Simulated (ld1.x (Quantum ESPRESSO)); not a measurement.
# Sc: a PAW potential and its near relatives

Aim: generate and test one potential in full, then change a few of its settings and see what happens to hardness, ghosts and transferability.

The numbers are computed with ld1.x (Quantum ESPRESSO) 7.5 (PBE, scalar-relativistic, spin-unpolarised reference atom).

1 further run of the same task is left out (set aside as unsound or not needed).

### 1 Starting point

Typed settings, in words:

```json
{
 "element": "scandium (Sc, Z = 21)",
 "type": "PAW",
 "frozen core": "[Ne] 3s2",
 "valence charge": "9",
 "reference configuration": "3p6 3d1 4s0 4p0 (charge +2)",
 "partial waves": "4s (bound, empty): rcut 2.75, rcutus 3.10 bohr; 4s channel at 1.85 Ry: rcut 2.75, rcutus 3.10 bohr; 3p (bound): rcut 1.80, rcutus 2.50 bohr; 4p (bound, empty): rcut 1.80, rcutus 2.50 bohr; 3d (bound): rcut 2.35, rcutus 2.80 bohr; 3d channel at 0.15 Ry: rcut 2.35, rcutus 2.80 bohr",
 "local potential": "all-electron potential smoothed inside 3.05 bohr (lloc = -1)",
 "core correction": "not asked for",
 "augmentation charge": "PSQ, inside the norm-conserving radii"
}
```

The outer shells as boxes (Hund's rule for the drawing; the calculation is spin-unpolarised):

```
[Ne] core
3s [↑↓]
3p [↑↓][↑↓][↑↓]
3d [↑ ][  ][  ][  ][  ]
4s [  ]
4p [  ][  ][  ]
```

### 2 The first potential

File Sc.in:

```
 &input
   title='Sc', zed=21., rel=1, dft='PBE', iswitch=3,
   config='[Ar] 3d1 4s0 4p0',
   nld=3, rlderiv=3.35, eminld=-6.0, emaxld=5.0, deld=0.02
 /
 &inputp
   pseudotype=3, lpaw=.true., tm=.true., lloc=-1, rcloc=3.05,
   nlcc=.false.,
   which_augfun='PSQ', rmatch_augfun_nc=.true.,
   file_pseudopw='Sc.UPF', file_wfcaegen='ae.wfc', file_wfcncgen='nc.wfc', file_beta='beta', file_chi='chi', file_wfcusgen='us.wfc'
 /
6
4S  1  0   0.00   0.00  2.75  3.10  0.0
4S  1  0   0.00   1.85  2.75  3.10  0.0
3P  2  1   6.00   0.00  1.80  2.50  0.0
4P  3  1   0.00   0.00  1.80  2.50  0.0
3D  3  2   1.00   0.00  2.35  2.80  0.0
3D  3  2   0.00   0.15  2.35  2.80  0.0
 &test
   configts(1)='3p6 3d1 4s0 4p0'
 /
```

On the command line:

```console
$ ld1.x < Sc.in > Sc.out
```

What the program wrote to Sc.out (without the banner and most projector matrices):

```text
     Program LD1 v.7.5
     --------------------------- All-electron run ----------------------------

     Sc
     scalar relativistic calculation

     atomic number is 21.00
     dft =PBE   lsd =0 sic =0 latt =0  beta=0.20 tr2=1.0E-14
     Exchange-correlation= PBE
                           (   1   4   3   4   0   0   0)
     mesh =1173 r(mesh) = 100.03074 a.u. xmin = -7.00 dx = 0.01250
     1 Ry =  13.60569312 eV, c = 137.03599908

     n l     nl                  e(Ry)          e(Ha)          e(eV)
     1 0     1S 1( 2.00)      -324.3499      -162.1750     -4413.0055
     2 0     2S 1( 2.00)       -35.9993       -17.9996      -489.7949
     2 1     2P 1( 6.00)       -29.6750       -14.8375      -403.7489
     3 0     3S 1( 2.00)        -5.1744        -2.5872       -70.4019
     3 1     3P 1( 6.00)        -3.5979        -1.7989       -48.9515
     3 2     3D 1( 1.00)        -1.3165        -0.6583       -17.9120
     4 0     4S 1( 0.00)        -1.1679        -0.5839       -15.8898
     4 1     4P 1( 0.00)        -0.8636        -0.4318       -11.7501

     final scf error:  7.6E-15 reached in  21 iterations

     Etot =   -1526.669560 Ry,    -763.334780 Ha,  -20771.397535 eV

     Ekin =    1538.318665 Ry,     769.159333 Ha,   20929.891683 eV
     Encl =   -3605.262111 Ry,   -1802.631056 Ha,  -49052.089915 eV
     Eh   =     617.388729 Ry,     308.694364 Ha,    8400.001581 eV
     Exc  =     -77.114843 Ry,     -38.557421 Ha,   -1049.200884 eV

     normalization and overlap integrals

     s(1S/1S) =  1.000000  <r> =   0.0730  <r2> =    0.0072  r(max) =   0.0476
     s(2S/2S) =  1.000000  <r> =   0.3435  <r2> =    0.1396  r(max) =   0.2845
     s(2P/2P) =  1.000000  <r> =   0.3076  <r2> =    0.1169  r(max) =   0.2329
     s(3S/3S) =  1.000000  <r> =   1.0734  <r2> =    1.3282  r(max) =   0.9213
     s(3P/3P) =  1.000000  <r> =   1.1628  <r2> =    1.5897  r(max) =   0.9685
     s(3D/3D) =  1.000000  <r> =   1.5730  <r2> =    3.1451  r(max) =   1.0838
     s(4S/4S) =  1.000000  <r> =   3.0725  <r2> =   10.6484  r(max) =   2.7332
     s(4P/4P) =  1.000000  <r> =   3.6053  <r2> =   14.7114  r(max) =   3.2155

     ------------------------ End of All-electron run ------------------------

     --------------------- Generating PAW atomic setup --------------------

      Generating local potential from pseudized AE potential:
      Matching radius rcloc =   3.0500

      Local pseudo, rcloc= 3.021 Estimated cut-off energy=     2.48 Ry

      Computing core charge for PAW:

       r > 0.59 : true rho core
       r < 0.59 : rho core = a sin(br)/r    a=  14.02  b=   4.36

      Integrated core pseudo-charge :   4.25
      Wfc-us  4S rcutus= 3.097  Estimated cut-off energy=     4.88 Ry
      Wfc-us  4S rcutus= 3.097  Estimated cut-off energy=    11.47 Ry
      Wfc-us  3P rcutus= 2.473  Estimated cut-off energy=    14.38 Ry
      Wfc-us  4P rcutus= 2.473  Estimated cut-off energy=    11.33 Ry
      Wfc-us  3D rcutus= 2.802  Estimated cut-off energy=    15.12 Ry
      Wfc-us  3D rcutus= 2.802  Estimated cut-off energy=    13.35 Ry

     Required augmentation: PSQ   radius:    3.100000

     Q pseudized with Bessel functions
     Expected ecutrho=     127.2038 due to l1=  1   l2=  2

     Estimated PAW energy = -123.580598 Ryd

     The PAW screened D coefficients
     0.96962     0.43886     0.00000     0.00000     0.00000     0.00000
     0.43886     0.41511     0.00000     0.00000     0.00000     0.00000
     0.00000     0.00000    -3.34311    -0.50969     0.00000     0.00000
     0.00000     0.00000    -0.50969     0.06960     0.00000     0.00000
     0.00000     0.00000     0.00000     0.00000    -1.28924    -0.25677
     0.00000     0.00000     0.00000     0.00000    -0.25677     0.11413

     The PAW descreened D coefficients (US)
     0.32606    -0.09234     0.00000     0.00000     0.00000     0.00000
    -0.09234     0.53171     0.00000     0.00000     0.00000     0.00000
     0.00000     0.00000    -0.39485     0.50550     0.00000     0.00000
     0.00000     0.00000     0.50550     0.31844     0.00000     0.00000
     0.00000     0.00000     0.00000     0.00000     0.99925     0.99009
     0.00000     0.00000     0.00000     0.00000     0.99009     0.72256

     ------------------- End of pseudopotential generation -------------------

     [... the all-electron block is printed once more ...]


     Computing logarithmic derivative in   3.35935
     Computing logarithmic derivative in   3.35935
     Computing the partial wave expansion
     R is outside the sphere for l=    0 j= 0.00
     R is outside the sphere for l=    0 j= 0.00
     R is outside the sphere for l=    1 j= 0.00
     R is outside the sphere for l=    1 j= 0.00
     R is outside the sphere for l=    2 j= 0.00
     R is outside the sphere for l=    2 j= 0.00

     ---------------------- Testing the pseudopotential ----------------------

     Sc
     scalar relativistic calculation

     atomic number is 21.00   valence charge is  9.00
     dft = SLA  PW   PBX  PBC   lsd =0 sic =0 latt =0  beta=0.20 tr2=1.0E-14
     mesh =1173 r(mesh) = 100.03074 xmin = -7.00 dx = 0.01250

     n l     nl             e AE (Ry)        e PS (Ry)    De AE-PS (Ry)
     2 1     3P   1( 6.00)       -3.59787       -3.59787        0.00000
     3 2     3D   1( 1.00)       -1.31651       -1.31651        0.00000
     1 0     4S   1( 0.00)       -1.16788       -1.16789        0.00001
     3 1     4P   1( 0.00)       -0.86361       -0.86362        0.00001

     eps = 1.0E-16  iter =  3

     Etot =   -1526.669560 Ry,    -763.334780 Ha,  -20771.397535 eV
     Etotps =  -123.580599 Ry,     -61.790299 Ha,   -1681.399703 eV

     Ekin =      80.621453 Ry,      40.310727 Ha,    1096.910753 eV
     Encl =    -163.657290 Ry,     -81.828645 Ha,   -2226.670859 eV
     Ehrt =      36.570071 Ry,      18.285036 Ha,     497.561166 eV
     Ecxc =     -77.114834 Ry,     -38.557417 Ha,   -1049.200763 eV

     ---------------------- End of pseudopotential test ----------------------
```

Run time: 3.6 s. Hardware: 1 thread, shared host. This counts the later configuration tests of the new file too.

All-electron and pseudo partial waves u(r) = r·R(r), from the program's wave files:

```
r (bohr)    3p AE   3p PS   3d AE   3d PS
   0.155  -0.4895  0.0185  0.0707  0.0012
   0.310  -0.2740  0.0716  0.2626  0.0095
   0.465   0.2450  0.1519  0.4594  0.0306
   0.620   0.6681  0.2486  0.6102  0.0679
   0.775   0.9099  0.3488  0.7084  0.1216
   0.930   0.9952  0.4398  0.7583  0.1889
   1.085   0.9755  0.5106  0.7716  0.2642
   1.240   0.8969  0.5537  0.7596  0.3404
   1.395   0.7915  0.5658  0.7315  0.4097
   1.550   0.6793  0.5483  0.6935  0.4654
   1.705   0.5715  0.5063  0.6502  0.5026
   1.860   0.4738  0.4475  0.6045  0.5191
   2.015   0.3885  0.3809  0.5583  0.5158
   2.170   0.3158  0.3147  0.5130  0.4960
   2.325   0.2549  0.2549  0.4693  0.4646
   2.480   0.2046  0.2046  0.4276  0.4270
   2.635   0.1634  0.1634  0.3882  0.3882
   2.790   0.1300  0.1300  0.3512  0.3512
   2.945   0.1029  0.1029  0.3167  0.3167
   3.100   0.0813  0.0813  0.2848  0.2848
   3.255   0.0640  0.0640  0.2553  0.2553
   3.410   0.0502  0.0502  0.2283  0.2283
   3.565   0.0393  0.0393  0.2036  0.2036
   3.720   0.0307  0.0307  0.1812  0.1812
   3.875   0.0239  0.0239  0.1608  0.1608
   4.030   0.0186  0.0186  0.1425  0.1425
```

### 3 Configuration tests

File Sc.test.in:

```
 &input
   title='Sc', zed=21., rel=1, dft='PBE', iswitch=2,
   config='[Ar] 3d1 4s0 4p0'
 /
 &test
   file_pseudo='Sc.UPF', nconf=8,
   configts(1)='3p6 3d1 4s0 4p0',
   configts(2)='3p6 3d1 4s2 4p0',
   configts(3)='3p6 3d1 4s1 4p0',
   configts(4)='3p6 3d0 4s0 4p0',
   configts(5)='3p6 3d0 4s2 4p0',
   configts(6)='3p6 3d0 4s2 4p1',
   configts(7)='3p6 3d2 4s1 4p0',
   configts(8)='3p6 3d2 4s0 4p0'
 /
```

On the command line:

```console
$ ld1.x < Sc.test.in > Sc.test.out
```

Sc.test.out, the pseudopotential blocks, each with the warnings that came before it:

```text
     ---------------------- Testing the pseudopotential ----------------------

     Sc
     scalar relativistic calculation

     atomic number is 21.00   valence charge is  9.00
     dft =SLA  PW   PBX  PBC   lsd =0 sic =0 latt =0  beta=0.20 tr2=1.0E-14
     mesh =1173 r(mesh) = 100.03074 xmin = -7.00 dx = 0.01250

     n l     nl             e AE (Ry)        e PS (Ry)    De AE-PS (Ry)
     2 1     3P   1( 6.00)       -3.59787       -3.59787        0.00000
     3 2     3D   1( 1.00)       -1.31651       -1.31651        0.00000
     1 0     4S   1( 0.00)       -1.16788       -1.16789        0.00001
     3 1     4P   1( 0.00)       -0.86361       -0.86362        0.00001

     eps = 1.0E-16  iter =  3

     Etot =   -1526.669560 Ry,    -763.334780 Ha,  -20771.397535 eV
     Etotps =  -123.580599 Ry,     -61.790299 Ha,   -1681.399703 eV

     Ekin =      80.621453 Ry,      40.310727 Ha,    1096.910753 eV
     Encl =    -163.657290 Ry,     -81.828645 Ha,   -2226.670859 eV
     Ehrt =      36.570071 Ry,      18.285036 Ha,     497.561166 eV
     Ecxc =     -77.114834 Ry,     -38.557417 Ha,   -1049.200763 eV

     ---------------------- End of pseudopotential test ----------------------

     Warning: n=2, l=1 expected 0 nodes, found 1
     ---------------------- Testing the pseudopotential ----------------------

     Sc
     scalar relativistic calculation

     atomic number is 21.00   valence charge is  9.00
     dft =SLA  PW   PBX  PBC   lsd =0 sic =0 latt =0  beta=0.20 tr2=1.0E-14
     mesh =1173 r(mesh) = 100.03074 xmin = -7.00 dx = 0.01250

     n l     nl             e AE (Ry)        e PS (Ry)    De AE-PS (Ry)
     2 1     3P   1( 6.00)       -2.47136       -2.47125       -0.00010
     3 2     3D   1( 1.00)       -0.23765       -0.23752       -0.00013
     1 0     4S   1( 2.00)       -0.30744       -0.30793        0.00049
     3 1     4P   1( 0.00)       -0.10784       -0.10822        0.00039

     eps = 9.1E-15  iter = 25

     Etot =   -1528.114898 Ry,    -764.057449 Ha,  -20791.062354 eV
     Etotps =  -125.026652 Ry,     -62.513326 Ha,   -1701.074254 eV
     dEtot_ae =      -1.445338 Ry
     dEtot_ps =      -1.446053 Ry,   Delta E=       0.000715 Ry

     Ekin =      82.048450 Ry,      41.024225 Ha,    1116.326035 eV
     Encl =    -174.742771 Ry,     -87.371386 Ha,   -2377.496519 eV
     Ehrt =      45.416990 Ry,      22.708495 Ha,     617.929632 eV
     Ecxc =     -77.749321 Ry,     -38.874661 Ha,   -1057.833403 eV

     ---------------------- End of pseudopotential test ----------------------

     ---------------------- Testing the pseudopotential ----------------------

     Sc
     scalar relativistic calculation

     atomic number is 21.00   valence charge is  9.00
     dft =SLA  PW   PBX  PBC   lsd =0 sic =0 latt =0  beta=0.20 tr2=1.0E-14
     mesh =1173 r(mesh) = 100.03074 xmin = -7.00 dx = 0.01250

     n l     nl             e AE (Ry)        e PS (Ry)    De AE-PS (Ry)
     2 1     3P   1( 6.00)       -2.98553       -2.98506       -0.00047
     3 2     3D   1( 1.00)       -0.73259       -0.73232       -0.00027
     1 0     4S   1( 1.00)       -0.71496       -0.71535        0.00040
     3 1     4P   1( 0.00)       -0.46454       -0.46500        0.00046

     eps = 7.5E-15  iter = 17

     Etot =   -1527.608007 Ry,    -763.804003 Ha,  -20784.165754 eV
     Etotps =  -124.519236 Ry,     -62.259618 Ha,   -1694.170506 eV
     dEtot_ae =      -0.938447 Ry
     dEtot_ps =      -0.938637 Ry,   Delta E=       0.000190 Ry

     Ekin =      81.595885 Ry,      40.797943 Ha,    1110.168576 eV
     Encl =    -169.810995 Ry,     -84.905497 Ha,   -2310.396280 eV
     Ehrt =      41.138209 Ry,      20.569104 Ha,     559.713843 eV
     Ecxc =     -77.442335 Ry,     -38.721168 Ha,   -1053.656645 eV

     ---------------------- End of pseudopotential test ----------------------

     ---------------------- Testing the pseudopotential ----------------------

     Sc
     scalar relativistic calculation

     atomic number is 21.00   valence charge is  9.00
     dft =SLA  PW   PBX  PBC   lsd =0 sic =0 latt =0  beta=0.20 tr2=1.0E-14
     mesh =1173 r(mesh) = 100.03074 xmin = -7.00 dx = 0.01250

     n l     nl             e AE (Ry)        e PS (Ry)    De AE-PS (Ry)
     2 1     3P   1( 6.00)       -4.74819       -4.77306        0.02487  !
     3 2     3D   1( 0.00)       -2.37412       -2.39425        0.02013  !
     1 0     4S   1( 0.00)       -1.83203       -1.84514        0.01312  !
     3 1     4P   1( 0.00)       -1.44936       -1.46170        0.01234  !

     eps = 1.9E-17  iter =  9

     Etot =   -1524.841626 Ry,    -762.420813 Ha,  -20746.527221 eV
     Etotps =  -121.744290 Ry,     -60.872145 Ha,   -1656.415449 eV
     dEtot_ae =       1.827934 Ry
     dEtot_ps =       1.836309 Ry,   Delta E=      -0.008374 Ry

     Ekin =      77.522399 Ry,      38.761199 Ha,    1054.745970 eV
     Encl =    -151.965518 Ry,     -75.982759 Ha,   -2067.596202 eV
     Ehrt =      28.767826 Ry,      14.383913 Ha,     391.406214 eV
     Ecxc =     -76.068997 Ry,     -38.034499 Ha,   -1034.971431 eV

     ---------------------- End of pseudopotential test ----------------------

     ---------------------- Testing the pseudopotential ----------------------

     Sc
     scalar relativistic calculation

     atomic number is 21.00   valence charge is  9.00
     dft =SLA  PW   PBX  PBC   lsd =0 sic =0 latt =0  beta=0.20 tr2=1.0E-14
     mesh =1173 r(mesh) = 100.03074 xmin = -7.00 dx = 0.01250

     n l     nl             e AE (Ry)        e PS (Ry)    De AE-PS (Ry)
     2 1     3P   1( 6.00)       -3.36895       -3.37300        0.00405
     3 2     3D   1( 0.00)       -1.04314       -1.04541        0.00228
     1 0     4S   1( 2.00)       -0.83084       -0.83252        0.00167
     3 1     4P   1( 0.00)       -0.54780       -0.54773       -0.00007

     eps = 5.2E-15  iter = 10

     Etot =   -1527.498884 Ry,    -763.749442 Ha,  -20782.681065 eV
     Etotps =  -124.409521 Ry,     -62.204760 Ha,   -1692.677761 eV
     dEtot_ae =      -0.829324 Ry
     dEtot_ps =      -0.828922 Ry,   Delta E=      -0.000402 Ry

     Ekin =      80.996407 Ry,      40.498204 Ha,    1102.012259 eV
     Encl =    -166.825537 Ry,     -83.412769 Ha,   -2269.777065 eV
     Ehrt =      38.386072 Ry,      19.193036 Ha,     522.269119 eV
     Ecxc =     -76.966463 Ry,     -38.483231 Ha,   -1047.182074 eV

     ---------------------- End of pseudopotential test ----------------------

     ---------------------- Testing the pseudopotential ----------------------

     Sc
     scalar relativistic calculation

     atomic number is 21.00   valence charge is  9.00
     dft =SLA  PW   PBX  PBC   lsd =0 sic =0 latt =0  beta=0.20 tr2=1.0E-14
     mesh =1173 r(mesh) = 100.03074 xmin = -7.00 dx = 0.01250

     n l     nl             e AE (Ry)        e PS (Ry)    De AE-PS (Ry)
     2 1     3P   1( 6.00)       -2.90052       -2.90632        0.00580  !
     3 2     3D   1( 0.00)       -0.58118       -0.58468        0.00349
     1 0     4S   1( 2.00)       -0.43001       -0.43142        0.00140
     3 1     4P   1( 1.00)       -0.18508       -0.18520        0.00012

     eps = 1.9E-15  iter = 19

     Etot =   -1527.860286 Ry,    -763.930143 Ha,  -20787.598180 eV
     Etotps =  -124.771033 Ry,     -62.385516 Ha,   -1697.596385 eV
     dEtot_ae =      -1.190725 Ry
     dEtot_ps =      -1.190434 Ry,   Delta E=      -0.000291 Ry

     Ekin =      81.340472 Ry,      40.670236 Ha,    1106.693499 eV
     Encl =    -171.093039 Ry,     -85.546520 Ha,   -2327.839386 eV
     Ehrt =      42.255872 Ry,      21.127936 Ha,     574.920428 eV
     Ecxc =     -77.274338 Ry,     -38.637169 Ha,   -1051.370926 eV

     ---------------------- End of pseudopotential test ----------------------

     Warning: n=3, l=2 expected 0 nodes, found 1
     ---------------------- Testing the pseudopotential ----------------------

     Sc
     scalar relativistic calculation

     atomic number is 21.00   valence charge is  9.00
     dft =SLA  PW   PBX  PBC   lsd =0 sic =0 latt =0  beta=0.20 tr2=1.0E-14
     mesh =1173 r(mesh) = 100.03074 xmin = -7.00 dx = 0.01250

     n l     nl             e AE (Ry)        e PS (Ry)    De AE-PS (Ry)
     2 1     3P   1( 6.00)       -2.27013       -2.26780       -0.00233
     3 2     3D   1( 2.00)       -0.10033       -0.09969       -0.00064
     1 0     4S   1( 1.00)       -0.26152       -0.26275        0.00122
     3 1     4P   1( 0.00)       -0.08693       -0.08751        0.00058

     eps = 6.4E-15  iter = 41

     Etot =   -1527.992327 Ry,    -763.996163 Ha,  -20789.394689 eV
     Etotps =  -124.902577 Ry,     -62.451288 Ha,   -1699.386132 eV
     dEtot_ae =      -1.322766 Ry
     dEtot_ps =      -1.321978 Ry,   Delta E=      -0.000788 Ry

     Ekin =      82.116554 Ry,      41.058277 Ha,    1117.252634 eV
     Encl =    -175.996441 Ry,     -87.998220 Ha,   -2394.553567 eV
     Ehrt =      46.957894 Ry,      23.478947 Ha,     638.894699 eV
     Ecxc =     -77.980584 Ry,     -38.990292 Ha,   -1060.979897 eV

     ---------------------- End of pseudopotential test ----------------------

     ---------------------- Testing the pseudopotential ----------------------

     Sc
     scalar relativistic calculation

     atomic number is 21.00   valence charge is  9.00
     dft =SLA  PW   PBX  PBC   lsd =0 sic =0 latt =0  beta=0.20 tr2=1.0E-14
     mesh =1173 r(mesh) = 100.03074 xmin = -7.00 dx = 0.01250

     n l     nl             e AE (Ry)        e PS (Ry)    De AE-PS (Ry)
     2 1     3P   1( 6.00)       -2.69478       -2.68979       -0.00499
     3 2     3D   1( 2.00)       -0.51085       -0.50880       -0.00205
     1 0     4S   1( 0.00)       -0.61797       -0.61926        0.00129
     3 1     4P   1( 0.00)       -0.39320       -0.39373        0.00053

     eps = 8.8E-15  iter = 14

     Etot =   -1527.557947 Ry,    -763.778973 Ha,  -20783.484654 eV
     Etotps =  -124.466814 Ry,     -62.233407 Ha,   -1693.457276 eV
     dEtot_ae =      -0.888387 Ry
     dEtot_ps =      -0.886215 Ry,   Delta E=      -0.002172 Ry

     Ekin =      81.864906 Ry,      40.932453 Ha,    1113.828794 eV
     Encl =    -171.902038 Ry,     -85.951019 Ha,   -2338.846376 eV
     Ehrt =      43.377574 Ry,      21.688787 Ha,     590.181966 eV
     Ecxc =     -77.807257 Ry,     -38.903628 Ha,   -1058.621660 eV

     ---------------------- End of pseudopotential test ----------------------
```

Energies count from the reference configuration 3p6 3d1 4s0 4p0; the error is all-electron less pseudo. A star marks tests that logged a warning. The frozen-core shift comes from a second all-electron run, not shown, with the core orbitals held at their reference shape; it is that run's ΔE less the relaxed one.

| valence configuration | charge | ΔE all-electron (eV) | error AE − PS (meV) | frozen-core shift (meV) |
| --- | --- | --- | --- | --- |
| 3p6 3d1 4s2 4p0 * | 0 | -19.665 | +9.7 | +0.5 |
| 3p6 3d1 4s1 4p0 | +1 | -12.768 | +2.6 | +0.3 |
| 3p6 3d0 4s0 4p0 | +3 | 24.870 | -114 | +81 |
| 3p6 3d0 4s2 4p0 | +1 | -11.284 | -5.5 | +35 |
| 3p6 3d0 4s2 4p1 | 0 | -16.201 | -4.0 | +33 |
| 3p6 3d2 4s1 4p0 * | 0 | -17.997 | -11 | +17 |
| 3p6 3d2 4s0 4p0 | +1 | -12.087 | -30 | +27 |

(Part 1 of 2 ends here.)
